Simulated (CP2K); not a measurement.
# GFN0-xTB run of Ge2SiH5Cl (SMILES [Cl][GeH]1[SiH2][GeH2]1)

Aim: the energy difference between two shapes of Ge2SiH5Cl at GFN0-xTB, from 2 runs. 

The results are computed with CP2K 2026.2.

5 further runs of the same task are left out: 2 that didn't finish, 3 set aside as unsound or not needed.

## 1. The structure to begin with

The species is Ge2SiH5Cl (9 atoms), meant as a singlet with charge 0. SMILES: `[Cl][GeH]1[SiH2][GeH2]1`. Geometry: a rough force-field guess.

Bond lengths: Cl1–Ge2 2.098 Å, Ge2–Si3 2.272 Å, Ge2–Ge4 2.407 Å, Si3–Ge4 2.230 Å, Ge2–H5 1.568 Å, Si3–H6 1.481 Å, Si3–H7 1.524 Å, Ge4–H8 1.530 Å, Ge4–H9 1.634 Å. Some angles: Cl1–Ge2–Si3 112.6°, Cl1–Ge2–Ge4 112.9°, Si3–Ge2–Ge4 56.8°, Ge2–Si3–Ge4 64.7°, Ge2–Ge4–Si3 58.5°, Cl1–Ge2–H5 122.5°, Si3–Ge2–H5 119.6°, Ge4–Ge2–H5 114.7°, Ge2–Si3–H6 115.2°, Ge2–Si3–H7 114.5°.

## 2. Energy and forces at GFN0-xTB

The input, job.inp:

```
&GLOBAL
    PROJECT job
    RUN_TYPE ENERGY_FORCE
    PRINT_LEVEL MEDIUM
&END GLOBAL

&FORCE_EVAL
    METHOD QS
    &DFT
        &QS
            METHOD XTB
            EPS_DEFAULT 1.0E-10
            &XTB
                GFN_TYPE 0
                CHECK_ATOMIC_CHARGES F
            &END XTB
        &END QS
        ! isolated system
        &POISSON
            PERIODIC NONE
            POISSON_SOLVER ANALYTIC
        &END POISSON
        &SCF
            SCF_GUESS ATOMIC
            EPS_SCF 1.0E-07
            MAX_SCF 150
            ADDED_MOS 2
            &DIAGONALIZATION
                ALGORITHM STANDARD
            &END DIAGONALIZATION
            &MIXING
                METHOD DIRECT_P_MIXING
                ALPHA 0.4
            &END MIXING
            &SMEAR ON
                METHOD FERMI_DIRAC
                ELECTRONIC_TEMPERATURE [K] 300
            &END SMEAR
        &END SCF
        &PRINT
            &MOMENTS
                PERIODIC F
                REFERENCE COM
                MAX_MOMENT 1
            &END MOMENTS
            &MO ON
                ENERGIES T
                OCCUPATION_NUMBERS T
                NDIGITS 6
                &EACH
                    QS_SCF 0
                &END EACH
                ADD_LAST NUMERIC
            &END MO
            &HIRSHFELD OFF
            &END HIRSHFELD
        &END PRINT
    &END DFT
    ! atoms, cell and kinds
    &SUBSYS
        &CELL
            ABC 12.5 12.3 12.2
            PERIODIC NONE
        &END CELL
        &COORD
            Cl    -2.047600     1.625400    -1.224900
            Ge    -0.397300     0.329900    -1.229800
            Si     0.986700     0.672600     0.538900
            Ge    -0.337200    -1.114900     0.695000
            H      0.171000    -0.306900    -2.545100
            H      0.632500     1.821900     1.402400
            H      2.441500     0.297800     0.283500
            H      0.281500    -2.485600     0.412600
            H     -1.642600    -0.886400     1.650400
        &END COORD
        &TOPOLOGY
            &CENTER_COORDINATES
            &END CENTER_COORDINATES
        &END TOPOLOGY
    &END SUBSYS
    &PRINT
        &FORCES ON
        &END FORCES
    &END PRINT
&END FORCE_EVAL
```

Started as:

```console
$ OMP_NUM_THREADS=1 cp2k.psmp job.inp > job.out
```

Output:

```text
CP2K| version string:                                       CP2K version 2026.2
[...]
 GLOBAL| Method name                                                        CP2K
[...]
 GLOBAL| Run type                                                   ENERGY_FORCE
[...]
                             - Atoms:                                          9
[...]
                             - Spherical basis functions:                     46
[...]
 Number of electrons:                                                         24
[...]
  Fermi energy:                                                -0.28552591928640
[...]
 TB_DIPOLE| Moment [Debye]          2.45961333       1.33032685       1.25080011
 TB_DIPOLE| Derivative [a.u.]       0.00000000       0.00000000       0.00000000
[...]
 ENERGY| Total FORCE_EVAL ( QS ) energy [hartree]            -12.960980512516942
 FORCES| Atomic forces [hartree/bohr]
 FORCES|   Atom     x               y               z               |f|
 FORCES|      1 -1.63279982E-02  9.14546290E-03 -8.80589756E-03   2.06830087E-02
 FORCES|      2  2.07598941E-03 -1.02439298E-02 -2.00773403E-02   2.26350927E-02
 FORCES|      3  5.41019543E-02  3.57538718E-02  1.55787939E-02   6.66937750E-02
 FORCES|      4 -3.39456396E-02 -2.89383037E-02  1.28710487E-02   4.64262400E-02
 FORCES|      5 -9.38920184E-03  4.00774902E-03  3.22646504E-03   1.07065046E-02
 FORCES|      6  8.17675206E-03 -4.51186610E-03 -3.59462060E-03   1.00068730E-02
 FORCES|      7 -1.13426533E-02  9.33612643E-03  7.42924951E-03   1.64624661E-02
 FORCES|      8 -1.08067692E-02 -3.82485468E-04  7.88366705E-03   1.33822555E-02
 FORCES|      9  1.74575664E-02 -1.41666250E-02 -1.45113658E-02   2.67589168E-02
 FORCES| Sum     5.89805982E-17 -1.26634814E-16  9.36750677E-17
 FORCES| Total atomic force                                       1.68196627E-16
[...]
```

It took 0.4 s on 1 thread of Arm Neoverse N1, shared host; peak memory 0.14 GiB.

## 3. The distorted shape, same level

The input, qs.inp:

```
&GLOBAL
  PROJECT qs
  RUN_TYPE ENERGY_FORCE
  PRINT_LEVEL MEDIUM
&END GLOBAL
&FORCE_EVAL
  METHOD Quickstep
  &DFT
    CHARGE 0
    MULTIPLICITY 1
    &QS
      METHOD XTB
      EPS_DEFAULT 1.0E-10
      &XTB
        GFN_TYPE 0
        CHECK_ATOMIC_CHARGES F
      &END XTB
    &END QS
    &POISSON
      PERIODIC NONE
      POISSON_SOLVER ANALYTIC
    &END POISSON
    ! self-consistent field
    &SCF
      SCF_GUESS ATOMIC
      EPS_SCF 1.0E-07
      MAX_SCF 150
      ADDED_MOS 2
      &DIAGONALIZATION
        ALGORITHM STANDARD
      &END DIAGONALIZATION
      &MIXING
        METHOD DIRECT_P_MIXING
        ALPHA 0.4
      &END MIXING
      &SMEAR ON
        METHOD FERMI_DIRAC
        ELECTRONIC_TEMPERATURE [K] 300
      &END SMEAR
    &END SCF
    ! extra output
    &PRINT
      &MOMENTS
        PERIODIC F
        REFERENCE COM
        MAX_MOMENT 1
      &END MOMENTS
      &MO ON
        ENERGIES T
        OCCUPATION_NUMBERS T
        NDIGITS 6
        &EACH
          QS_SCF 0
        &END EACH
        ADD_LAST NUMERIC
      &END MO
      &HIRSHFELD OFF
      &END HIRSHFELD
    &END PRINT
  &END DFT
  ! structure
  &SUBSYS
    ! box in angstrom
    &CELL
      ABC [angstrom] 12.5 12.3 12.2
      PERIODIC NONE
    &END CELL
    &COORD
      Cl    -2.047600     1.625400    -1.224900
      Ge    -0.535694     0.295632    -1.406662
      Si     0.986700     0.672600     0.538900
      Ge    -0.337200    -1.114900     0.695000
      H      0.171000    -0.306900    -2.545100
      H      0.632500     1.821900     1.402400
      H      2.441500     0.297800     0.283500
      H      0.281500    -2.485600     0.412600
      H     -1.642600    -0.886400     1.650400
    &END COORD
    &TOPOLOGY
      &CENTER_COORDINATES
      &END CENTER_COORDINATES
    &END TOPOLOGY
  &END SUBSYS
  ! extra output
  &PRINT
    &FORCES ON
    &END FORCES
  &END PRINT
&END FORCE_EVAL
```

Started as:

```console
$ OMP_NUM_THREADS=1 cp2k.psmp -i qs.inp -o qs.out
```

Output:

```text
CP2K| version string:                                       CP2K version 2026.2
[...]
 GLOBAL| Method name                                                        CP2K
[...]
 GLOBAL| Run type                                                   ENERGY_FORCE
[...]
                             - Atoms:                                          9
[...]
                             - Spherical basis functions:                     46
[...]
 Number of electrons:                                                         24
[...]
  Fermi energy:                                                -0.28407217230848
[...]
 TB_DIPOLE| Moment [Debye]          1.35391510       1.75832739      -0.00154328
 TB_DIPOLE| Derivative [a.u.]       0.00000000       0.00000000       0.00000000
[...]
 ENERGY| Total FORCE_EVAL ( QS ) energy [hartree]            -12.946560222542209
 FORCES| Atomic forces [hartree/bohr]
 FORCES|   Atom     x               y               z               |f|
 FORCES|      1 -3.53834293E-02  2.52402846E-02 -1.05818003E-02   4.47329133E-02
 FORCES|      2  4.29813996E-02 -1.76085855E-02  6.12231086E-02   7.68487608E-02
 FORCES|      3  2.46958068E-02  2.77639437E-02 -2.22854110E-02   4.33285008E-02
 FORCES|      4 -3.50259379E-02 -1.80797869E-02 -3.38340973E-03   3.95618817E-02
 FORCES|      5 -4.33870600E-04 -6.03407348E-03 -2.34865226E-02   2.42531448E-02
 FORCES|      6  8.11928460E-03 -5.05614167E-03 -3.90129634E-03   1.03299305E-02
 FORCES|      7 -1.18341860E-02  9.20573038E-03  7.62837597E-03   1.68221744E-02
 FORCES|      8 -1.01736639E-02 -1.25166391E-03  8.42223337E-03   1.32666542E-02
 FORCES|      9  1.70545966E-02 -1.41797072E-02 -1.36352780E-02   2.60354406E-02
 FORCES| Sum     3.12250226E-17  5.20417043E-18  3.46944695E-18
 FORCES| Total atomic force                                       3.18452899E-17
[...]
```

It took 0.4 s on 1 thread of Arm Neoverse N1, shared host; peak memory 0.14 GiB.

## 4. Summary of results

At GFN0-xTB:

| quantity | value |
| --- | --- |
| first shape: total energy | -12.96098 Eh |
| first shape: dipole moment (from atomic charges alone) | 3.06 D |
| first shape: HOMO energy | -10.16 eV |
| first shape: LUMO energy | -6.87 eV |
| first shape: HOMO–LUMO gap | 3.28 eV |
| first shape: dispersion energy | -9.79 kJ/mol |
| first shape: largest force on an atom | 3.430 eV/Å |
| distorted shape: total energy | -12.94656 Eh |
| distorted shape: dipole moment (from atomic charges alone) | 2.22 D |
| distorted shape: HOMO energy | -9.72 eV |
| distorted shape: LUMO energy | -6.83 eV |
| distorted shape: HOMO–LUMO gap | 2.89 eV |
| distorted shape: dispersion energy | -9.92 kJ/mol |
| distorted shape: largest force on an atom | 3.952 eV/Å |
| energy change with the atoms displaced | 0.392 eV |

With the atoms displaced the energy rises by 0.39 eV (9.0 kcal/mol). The first shape isn't relaxed at this level, so the change isn't measured from a minimum. The largest force (first shape) is 3.43 eV/Å: the shape isn't a stationary point for this species at this level. The dipole (first shape) comes from point charges on the atoms alone, without atomic dipoles, so it is partial. The dipole (distorted shape) comes from point charges on the atoms alone, without atomic dipoles, so it is partial.
